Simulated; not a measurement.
# YNb4N: from a guess to a relaxed structure, part 2 of 2

Where does this trial cell of YNb4N go when cell and atoms are let free?

DFT PBE, scalar-relativistic, plane waves, PAW. The steps go on from the part before.

### 4 Relaxation on the finer mesh

The end of the coarse run is made exact in the group found at a tolerance of 0.06 Å and reduced to its primitive cell.

input.yaml reads:

```yaml
crystal:
  lattice:
    - [0.0, 3.9116281005, 3.9116281005]
    - [3.9116281005, 0.0, 3.9116281005]
    - [3.9116281005, 3.9116281005, 0.0]
  atoms:
    - { symbol: "Y", position: [0.0, 0.0, 0.0] }
    - { symbol: Nb, position: [0.6281508182, 0.6281508182, 0.1155475453] }
    - { symbol: Nb, position: [0.6281508182, 0.1155475453, 0.6281508182] }
    - { symbol: Nb, position: [0.1155475453, 0.6281508182, 0.6281508182] }
    - { symbol: Nb, position: [0.6281508182, 0.6281508182, 0.6281508182] }
    - { symbol: "N", position: [0.25, 0.25, 0.25] }
basis:
  ecutwfc: 420
kpoints:
  mp_grid: { grid: [8, 8, 8] }
hamiltonian:
  xc: pbe
scf:
  occupations: { method: gaussian, width: 0.1 }
output:
  forces: true
  stress: true
  eigenvalues: true
relax:
  adjacent_minimum: "off"
  f_tol: 0.01
  max_steps: 80
  cell: { stress_tol: 0.05 }
```

On the command line:

```sh
$ dft run input.yaml --threads 1 --pin off --max-ram 2560MiB --backend cpu --events-out ev --progress --plain --runs-dir out
```

What it wrote:

```text
Warning: RAYON_NUM_THREADS=1 ignored (pool sized by the plan → 1); use --threads N
Engine: dft, aarch64-unknown-linux-gnu
Pseudopotentials: kind: paw
Pseudopotential: Y, paw, valence charge 11, recommended cutoff 420 eV (normal), Y.paw
Pseudopotential: Nb, paw, valence charge 13, recommended cutoff 420 eV (normal), Nb.paw
Pseudopotential: N, paw, valence charge 5, recommended cutoff 420 eV (normal), N.paw
Functional definition: PBE
  parameter kappa = 0.804
  parameter beta = 0.06672455060314922
  exchange = pbe_x(kappa = kappa, mu = beta*pi^2/3)
  correlation = pbe_c(beta = beta)
Crystal: 6 atoms, lattice volume = 119.702 Å³
Basis set: ecut = 420 eV, 2277 PW (Γ), exchange–correlation on 80×80×80 points (8 copies of the dense FFT grid, shifted against one another)
Bands: 41, of which v1, the nominal top of the filled ones, is band 34 counted from 1 (33 counted from 0)
Symmetry: 24 space group operations
Space group: F-43m (ITA 216), of the structure as read, at distance tolerance 4.9e-5 Å
k-points: 29 of 512 (time reversal used)
Non-local potential: Y, projectors of the file, l = 0: 3, l = 1: 2, l = 2: 2, l = 3: 1
Non-local potential: Nb, projectors of the file, l = 0: 3, l = 1: 2, l = 2: 2, l = 3: 1
Non-local potential: N, projectors of the file, l = 0: 2, l = 1: 2, l = 2: 1
PAW form: soft (Blöchl's): semilocal exchange-correlation on the pseudo side does not see the compensation charge
PAW one-centre angular grid: Y, 590 points (default); XC on 64 Gauss nodes
PAW one-centre angular grid: Nb, 590 points (default); XC on 64 Gauss nodes
PAW one-centre angular grid: N, 110 points (default); XC on 64 Gauss nodes
Initial density: superposition of atomic densities (neutral atoms: chi_scale 0, normalization atom), corrected by the library's trained network
Initial wavefunctions: pseudopotential atomic-orbital guess
Functional: x = pbe(κ = 0.804, μ = 0.2195149727645171), c = pbe(β = 0.06672455060314922)
SCF iter   1: F=—  HF=-22434.906114 eV  |F-HF|=—  |Δ(HF+E_count)|=         —  Δρ=7.89e-3  dr2=1.26e-1  ethr=1.77e-3  ⟨swp⟩=5.2  Hψ=4708  notcnv=0
preconditioner: auto → Kerker (q_TF=auto, 2.483 Å⁻¹)  [metal: Δε(μ)=0.015 eV  Ē_g=3.740 eV  σ=0.100 eV  W_gap=0.08  n_scr=26 (ndim 8)  ℏωp=18.0 eV  f_vac=0.000  D(μ)=8.39/eV (n_scr^D=88)]
SCF iter   2: F=—  HF=-22434.893695 eV  |F-HF|=—  |Δ(HF+E_count)|=   1.24e-2  Δρ=4.16e-3  dr2=2.74e-2  ethr=1.85e-4  ⟨swp⟩=1.0  Hψ=1421  notcnv=0
SCF iter   3: F=—  HF=-22434.891916 eV  |F-HF|=—  |Δ(HF+E_count)|=   1.78e-3  Δρ=8.38e-4  dr2=6.12e-4  ethr=4.03e-5  ⟨swp⟩=2.0  Hψ=1345  notcnv=0
SCF iter   4: F=—  HF=-22434.891981 eV  |F-HF|=—  |Δ(HF+E_count)|=   6.51e-5  Δρ=1.40e-4  dr2=2.77e-5  ethr=9.00e-7  ⟨swp⟩=2.1  Hψ=1408  notcnv=0
SCF iter   5: F=—  HF=-22434.891984 eV  |F-HF|=—  |Δ(HF+E_count)|=   3.52e-6  Δρ=3.70e-5  dr2=1.33e-6  ethr=4.07e-8  ⟨swp⟩=2.0  Hψ=1527  notcnv=0
SCF iter   6: F=-22434.891985 eV  HF=-22434.891985 eV  |F-HF|=1.06e-8  |Δ(HF+E_count)|=   2.34e-7  Δρ=8.67e-6  dr2=8.10e-8  ethr=1.47e-10  ⟨swp⟩=9.1  Hψ=4786  notcnv=0
SCF 1 converged in 6 iterations: F = -22434.891985 eV  dr2 = 8.10e-8
relax step   1: F+E_penalty+E_count = -22434.89198463 eV  Δ(F+E_penalty+E_count) = +0.000e0 eV  max|allowed force component| = 1.565e-2 eV/Å  Δτ_max = 0.0000 Å  P = -0.462 GPa  Ω = 119.702 Å³  (6 SCF iters, dr2 threshold 1.00e-7 eV, accepted)
Crystal: 6 atoms, lattice volume = 118.506 Å³
Initial density: handed on by an earlier stage of this run
Initial wavefunctions: those handed on with the density
iter 1 solved again at ethr=1.47e-5 eV; its pass at ethr=3.10e-3 eV (dr2=9.99e-3 eV) is discarded
SCF iter   1: F=—  HF=-22434.893314 eV  |F-HF|=—  |Δ(HF+E_count)|=         —  Δρ=1.90e-3  dr2=9.92e-3  ethr=1.47e-5  ⟨swp⟩=1.0  Hψ=4454  notcnv=0
preconditioner: auto → Kerker (q_TF=auto, 2.487 Å⁻¹)  [metal: Δε(μ)=0.006 eV  Ē_g=3.767 eV  σ=0.100 eV  W_gap=0.03  n_scr=26 (ndim 8)  ℏωp=18.0 eV  f_vac=0.000  D(μ)=9.85/eV (n_scr^D=112)]
SCF iter   2: F=—  HF=-22434.892607 eV  |F-HF|=—  |Δ(HF+E_count)|=   7.07e-4  Δρ=7.96e-4  dr2=2.15e-3  ethr=1.46e-5  ⟨swp⟩=1.1  Hψ=1193  notcnv=0
SCF iter   3: F=—  HF=-22434.892366 eV  |F-HF|=—  |Δ(HF+E_count)|=   2.41e-4  Δρ=1.51e-4  dr2=5.50e-5  ethr=3.15e-6  ⟨swp⟩=1.8  Hψ=1330  notcnv=0
SCF iter   4: F=—  HF=-22434.892359 eV  |F-HF|=—  |Δ(HF+E_count)|=   7.11e-6  Δρ=3.66e-5  dr2=1.71e-6  ethr=8.09e-8  ⟨swp⟩=2.0  Hψ=1597  notcnv=0
iter 5 did not close the SCF: its close was put off for the readings that it lacked (scf_convergence_deferred on its scf_iter line)
SCF iter   5: F=-22434.892359 eV  HF=-22434.892359 eV  |F-HF|=2.66e-8  |Δ(HF+E_count)|=   3.18e-8  Δρ=9.05e-6  dr2=1.08e-7  ethr=2.52e-9  ⟨swp⟩=2.0  Hψ=1598  notcnv=0
SCF iter   6: F=-22434.892359 eV  HF=-22434.892359 eV  |F-HF|=2.69e-10  |Δ(HF+E_count)|=   1.30e-8  Δρ=2.56e-6  dr2=6.66e-9  ethr=1.59e-10  ⟨swp⟩=2.5  Hψ=3675  notcnv=0
SCF 2 converged in 6 iterations: F = -22434.892359 eV  dr2 = 6.66e-9
relax step   2: F+E_penalty+E_count = -22434.89235890 eV  Δ(F+E_penalty+E_count) = -3.743e-4 eV  max|allowed force component| = 3.823e-3 eV/Å  Δτ_max = 0.0000 Å  P = +0.557 GPa  Ω = 118.506 Å³  energy of the carried Pulay correction = +6.995e-4 eV  (6 SCF iters, dr2 threshold 5.34e-7 eV, rejected (line search))
Crystal: 6 atoms, lattice volume = 119.164 Å³
iter 1 solved again at ethr=4.54e-6 eV; its pass at ethr=3.10e-3 eV (dr2=3.09e-3 eV) is discarded
SCF iter   1: F=—  HF=-22434.893400 eV  |F-HF|=—  |Δ(HF+E_count)|=         —  Δρ=1.06e-3  dr2=3.06e-3  ethr=4.54e-6  ⟨swp⟩=1.0  Hψ=4397  notcnv=0
preconditioner: auto → Kerker (q_TF=auto, 2.485 Å⁻¹)  [metal: Δε(μ)=0.004 eV  Ē_g=3.757 eV  σ=0.100 eV  W_gap=0.02  n_scr=26 (ndim 8)  ℏωp=18.0 eV  f_vac=0.000  D(μ)=9.77/eV (n_scr^D=112)]
SCF iter   2: F=—  HF=-22434.893185 eV  |F-HF|=—  |Δ(HF+E_count)|=   2.15e-4  Δρ=4.41e-4  dr2=6.52e-4  ethr=4.50e-6  ⟨swp⟩=1.1  Hψ=1193  notcnv=0
SCF iter   3: F=—  HF=-22434.893113 eV  |F-HF|=—  |Δ(HF+E_count)|=   7.21e-5  Δρ=8.51e-5  dr2=1.72e-5  ethr=9.59e-7  ⟨swp⟩=1.8  Hψ=1302  notcnv=0
SCF iter   4: F=—  HF=-22434.893109 eV  |F-HF|=—  |Δ(HF+E_count)|=   3.57e-6  Δρ=1.98e-5  dr2=4.64e-7  ethr=2.53e-8  ⟨swp⟩=2.0  Hψ=1597  notcnv=0
SCF iter   5: F=—  HF=-22434.893106 eV  |F-HF|=—  |Δ(HF+E_count)|=   3.10e-6  Δρ=5.00e-6  dr2=3.15e-8  ethr=6.82e-10  ⟨swp⟩=2.0  Hψ=1594  notcnv=0
SCF iter   6: F=—  HF=-22434.893106 eV  |F-HF|=—  |Δ(HF+E_count)|=   3.92e-9  Δρ=1.38e-6  dr2=1.95e-9  ethr=4.63e-11  ⟨swp⟩=2.0  Hψ=1592  notcnv=0
SCF iter   7: F=—  HF=-22434.893106 eV  |F-HF|=—  |Δ(HF+E_count)|=  5.71e-10  Δρ=2.27e-7  dr2=7.01e-11  ethr=2.86e-12  ⟨swp⟩=2.0  Hψ=1598  notcnv=0
SCF iter   8: F=-22434.893106 eV  HF=-22434.893106 eV  |F-HF|=3.64e-12  |Δ(HF+E_count)|=  1.09e-11  Δρ=6.39e-8  dr2=5.20e-12  ethr=1.00e-12  ⟨swp⟩=4.1  Hψ=3579  notcnv=0
SCF 3 converged in 8 iterations: F = -22434.893106 eV  dr2 = 5.20e-12
relax step   3: F+E_penalty+E_count = -22434.89310594 eV  Δ(F+E_penalty+E_count) = -1.121e-3 eV  max|allowed force component| = 2.955e-3 eV/Å  Δτ_max = 0.0004 Å  P = -0.003 GPa  Ω = 119.164 Å³  energy of the carried Pulay correction = +3.139e-4 eV  (8 SCF iters, accepted)
Initial wavefunctions: pseudopotential atomic-orbital guess (no wavefunctions were taken with the density)
iter 1 solved again at ethr=7.41e-8 eV; its pass at ethr=3.10e-3 eV (dr2=5.04e-5 eV) is discarded
SCF iter   1: F=—  HF=-22434.892830 eV  |F-HF|=—  |Δ(HF+E_count)|=         —  Δρ=1.02e-5  dr2=4.07e-8  ethr=7.41e-8  ⟨swp⟩=3.3  Hψ=7626  notcnv=0
preconditioner: auto → Kerker (q_TF=auto, 2.485 Å⁻¹)  [metal: Δε(μ)=0.003 eV  Ē_g=3.754 eV  σ=0.100 eV  W_gap=0.01  n_scr=26 (ndim 8)  ℏωp=18.0 eV  f_vac=0.000  D(μ)=9.85/eV (n_scr^D=112)]
SCF iter   2: F=—  HF=-22434.892829 eV  |F-HF|=—  |Δ(HF+E_count)|=   7.26e-7  Δρ=5.28e-6  dr2=7.14e-9  ethr=5.98e-11  ⟨swp⟩=2.9  Hψ=2320  notcnv=0
SCF iter   3: F=—  HF=-22434.892829 eV  |F-HF|=—  |Δ(HF+E_count)|=   1.53e-8  Δρ=7.67e-7  dr2=6.91e-10  ethr=1.05e-11  ⟨swp⟩=2.0  Hψ=1588  notcnv=0
iter 4 did not close the SCF: its close was put off for the readings that it lacked (scf_convergence_deferred on its scf_iter line)
SCF iter   4: F=-22434.892829 eV  HF=-22434.892829 eV  |F-HF|=2.55e-11  |Δ(HF+E_count)|=  1.60e-10  Δρ=2.51e-7  dr2=3.35e-11  ethr=1.02e-12  ⟨swp⟩=1.9  Hψ=1338  notcnv=0
iter 5 did not close the SCF: its close was put off for the readings that it lacked (scf_convergence_deferred on its scf_iter line)
SCF iter   5: F=-22434.892829 eV  HF=-22434.892829 eV  |F-HF|=3.64e-12  |Δ(HF+E_count)|=  5.46e-11  Δρ=2.06e-8  dr2=2.78e-13  ethr=1.00e-12  ⟨swp⟩=1.0  Hψ=1189  notcnv=0
iter 6 did not close the SCF: its close was put off for the readings that it lacked (scf_convergence_deferred on its scf_iter line)
SCF iter   6: F=-22434.892829 eV  HF=-22434.892829 eV  |F-HF|=1.46e-11  |Δ(HF+E_count)|=  1.09e-11  Δρ=4.01e-9  dr2=1.95e-14  ethr=1.00e-12  ⟨swp⟩=1.0  Hψ=1189  notcnv=0
iter 7 did not close the SCF: its close was put off for the readings that it lacked (scf_convergence_deferred on its scf_iter line)
SCF iter   7: F=-22434.892829 eV  HF=-22434.892829 eV  |F-HF|=3.64e-12  |Δ(HF+E_count)|=  7.28e-12  Δρ=1.34e-9  dr2=2.23e-15  ethr=1.00e-12  ⟨swp⟩=1.0  Hψ=1189  notcnv=0
SCF iter   8: F=-22434.892829 eV  HF=-22434.892829 eV  |F-HF|=7.28e-12  |Δ(HF+E_count)|=  7.28e-12  Δρ=2.78e-10  dr2=7.01e-17  ethr=1.00e-12  ⟨swp⟩=1.1  Hψ=2542  notcnv=0
SCF 4 converged in 8 iterations: F = -22434.892829 eV  dr2 = 7.01e-17
relax step   4: F+E_penalty+E_count = -22434.89282912 eV  Δ(F+E_penalty+E_count) = +2.768e-4 eV  max|allowed force component| = 2.952e-3 eV/Å  Δτ_max = 0.0000 Å  P = -0.006 GPa  Ω = 119.164 Å³  stress off target by 5.92e-3 GPa  SCF on the basis re-selected at this cell (its energy is not comparable with the rows above)  (8 SCF iters)
basis re-selected at this cell: Δ(F+E_penalty+E_count) = +2.768e-4 eV, ΔP = -0.003 GPa vs the last step (what re-selecting the basis moved, of the pressure what is left beyond the Pulay correction that the steps carried, after the strain that the cell walked since its last selection, with what the two solves' SCF thresholds leave and, on support functions, any second-order correction that the steps lacked; it is no measure of the basis error at this ecutwfc). This SCF's stress stands 5.92e-3 GPa from its target on what of the cell is left free (relax.cell.stress_tol is 5.00e-2 GPa) and its largest allowed force component is 2.95e-3 eV/Å (relax.f_tol is 1.00e-2 eV/Å): within both
SCF converged after 8 iterations
Free energy (F): -22434.892829 eV
Harris-Foulkes:  -22434.892829 eV  (|F-HF|=7.28e-12)
Internal energy: -22434.843567 eV  (E = F + TS)
E sigma→0 (E₀):  -22434.868198 eV
Entropy (-TS):   -0.049262 eV (-8.210 meV/atom)
Fermi energy:    13.486335 eV
--- Per-component energies (eV) ---
  E_band       = -536.322098
  E_kinetic    = 2006.559735
  E_local      = -4369.337621  (includes V_loc(G=0)·N_el)
  E_nonlocal   = 583.486411
  E_hartree    = 1434.033618
  E_xc         = -931.322743
  E_vxc        = -1121.527231  (∫ρ·V_xc dr)
  E_paw        = -15246.348076  (= ΣΔE_a)
  E_vpaw       = -503.570738  (= ΣTr[D̂ρ^β])
  E_aug_tail   = 0.000111  (compensation charges beyond the density's cutoff)
  E_ewald      = -5911.915001
  E_smearing   = -0.049262  (= −TS)
  E_closure    = 0.000000  (closes the sum)
  Σ components = -22434.892829   (vs F -22434.892829, Δ=0.00e0)
--- Forces (eV/Å), atoms counted from 1 ---
  atom   1  Y     -0.00000000     0.00000000     0.00000000
  atom   2  Nb    -0.00295180    -0.00295180     0.00295180
  atom   3  Nb    -0.00295180     0.00295180    -0.00295180
  atom   4  Nb     0.00295180    -0.00295180    -0.00295180
  atom   5  Nb     0.00295180     0.00295180     0.00295180
  atom   6  N     -0.00000000    -0.00000000     0.00000000
  max |Σ_I F_I| component: 3.99e-17 eV/Å
--- Stress (GPa, compression-positive) ---
       -0.005924       0.000000       0.000000
        0.000000      -0.005924      -0.000000
        0.000000      -0.000000      -0.005924
  P = ⅓ Tr σ = -0.0059 GPa (-0.059 kbar)
--- Band table (eV; the first three rows and the last of 29) ---
  k-point 0: bands = ["-41.1479", "-40.8233", "-40.8233", "-40.8233", "-28.2401", "-18.3961", "-17.5659", "-17.5659", "-17.5659", "-17.3017", "-17.3017", "-16.6075", "-16.6075", "-16.6075", "-16.3397", "-16.3397", "-16.3397", "-8.3076", "-8.3076", "-8.3076", "1.1851", "8.4169", "10.1832", "10.4472", "10.4472", "10.4472", "10.8066", "10.8066", "10.8066", "11.9125", "11.9125", "13.4695", "13.4695", "13.4695", "15.0917", "15.0917", "15.7035", "15.7035", "15.7035", "16.3349", "16.3349"]
  k-point 1: bands = ["-41.1397", "-40.8321", "-40.8233", "-40.8233", "-28.2403", "-18.3533", "-17.5532", "-17.5460", "-17.5460", "-17.2918", "-17.2918", "-16.6326", "-16.6326", "-16.6074", "-16.4067", "-16.3487", "-16.3487", "-8.3095", "-8.3070", "-8.3070", "1.1948", "8.5525", "9.9636", "10.5083", "10.5083", "10.5784", "10.9160", "10.9160", "11.1571", "11.9895", "11.9895", "13.3443", "13.3547", "13.3547", "14.8926", "14.8926", "15.4951", "15.8018", "15.8018", "16.2884", "16.2884"]
  k-point 2: bands = ["-41.1176", "-40.8555", "-40.8234", "-40.8234", "-28.2406", "-18.2437", "-17.5067", "-17.5005", "-17.5005", "-17.2532", "-17.2532", "-16.7102", "-16.7102", "-16.6073", "-16.5902", "-16.3658", "-16.3658", "-8.3140", "-8.3055", "-8.3055", "1.2169", "8.8739", "9.8866", "10.6761", "10.6761", "10.7899", "11.1799", "11.1799", "11.7393", "12.2237", "12.2237", "13.0725", "13.1133", "13.1133", "14.5175", "14.5175", "14.9429", "15.7127", "15.7382", "15.7382", "16.2190"]
  k-point 28: bands = ["-41.0323", "-40.9437", "-40.8237", "-40.8237", "-28.2415", "-17.7925", "-17.5787", "-17.3585", "-17.2989", "-17.1686", "-17.1046", "-16.9649", "-16.9552", "-16.7504", "-16.7438", "-16.5048", "-16.5003", "-8.3150", "-8.3065", "-8.3059", "1.2589", "10.2970", "10.7079", "10.7335", "11.3435", "11.3984", "11.5570", "11.7990", "12.0671", "12.1651", "12.5087", "12.5580", "13.0471", "13.5226", "13.6862", "13.8182", "14.2141", "14.4642", "14.5197", "14.7972", "15.3736"]
--- Relaxed structure (3 steps of the walk, 2 accepted, 1 SCFs on fresh bases) ---
  F+E_penalty+E_count = -22434.89282912 eV   max|allowed force component| = 2.952e-3 eV/Å   (the final SCF, on the basis selected at the relaxed cell)
  cell:  # Å, volume = 119.1639 Å³
    - [-1.477657889539721e-33, 3.905753908507529, 3.905753908507529]
    - [3.905753908507529, -2.5476860164477946e-34, 3.905753908507529]
    - [3.905753908507529, 3.905753908507529, -1.5286116098686768e-33]
  atoms:
    - { symbol: Y, position: [-4.625929268194428e-18, -4.625929268194427e-18, -4.622464591387768e-18] }
    - { symbol: Nb, position: [0.628176956207921, 0.628176956207921, 0.11546913137623682] }
    - { symbol: Nb, position: [0.628176956207921, 0.11546913137623682, 0.6281769562079211] }
    - { symbol: Nb, position: [0.11546913137623682, 0.628176956207921, 0.6281769562079211] }
    - { symbol: Nb, position: [0.628176956207921, 0.628176956207921, 0.628176956207921] }
    - { symbol: N, position: [0.24999999999999997, 0.24999999999999997, 0.24999999999999997] }
```

Wall time 62 s (1 thread of Arm Neoverse V1, shared host); peak memory 0.42 GiB.

Step by step:

```csv
step,energy from step 1 (eV/cell),largest force component (eV/Å),pressure (GPa),volume (Å³)
1,0.0000,0.0157,-0.46,119.70
2,-0.0004,0.0038,0.56,118.51
3,-0.0011,0.0030,0.00,119.16
4,-0.0008,0.0030,-0.01,119.16
```

Step 1 is the start. Step 4 repeats the geometry before it on a plane-wave basis chosen anew for that cell, so its energy need not be comparable with the rows above. Step 2 was tried and not accepted.

Lengths and angles in the start's conventional setting:

|  | before | after | change |
| --- | --- | --- | --- |
| a (Å) | 7.823 | 7.812 | -0.2 % |
| b (Å) | 7.823 | 7.812 | -0.2 % |
| c (Å) | 7.823 | 7.812 | -0.2 % |
| volume (Å³/atom) | 19.95 | 19.86 | -0.4 % |
| shortest distance (Å) | 2.696 | 2.692 | -0.2 % |
| space group (0.01 Å) | F-43m | F-43m | same |

Forces and stress were held to the start's 24 operations: a distortion of lower symmetry was not tested.

### 5 Results

What follows sums up all 2 parts. Changes of volume or cell count from the first structure of part 1.

| quantity | value |
| --- | --- |
| symmetry at the end (tolerance 0.05 Å) | space group F-43m (No. 216) |
| conventional cell | a = 7.812 Å, b = 7.812 Å, c = 7.812 Å, α = 90.00°, β = 90.00°, γ = 90.00° |
| volume | 19.86 Å³/atom |
| energy over the elements (uncorrected; H, N, O, F and Cl as molecules) | +1.16 eV/atom |
| gap on the mesh | none (metal) |

What this shows: The space group F-43m (No. 216) is kept, and the volume per atom grows by 31.2 % from the first guess. The formation energy is positive, so the separate elements lie lower. No finished test with a distortion of lower symmetry is shown, so the end may be a saddle point. Other magnetic orders were not searched.
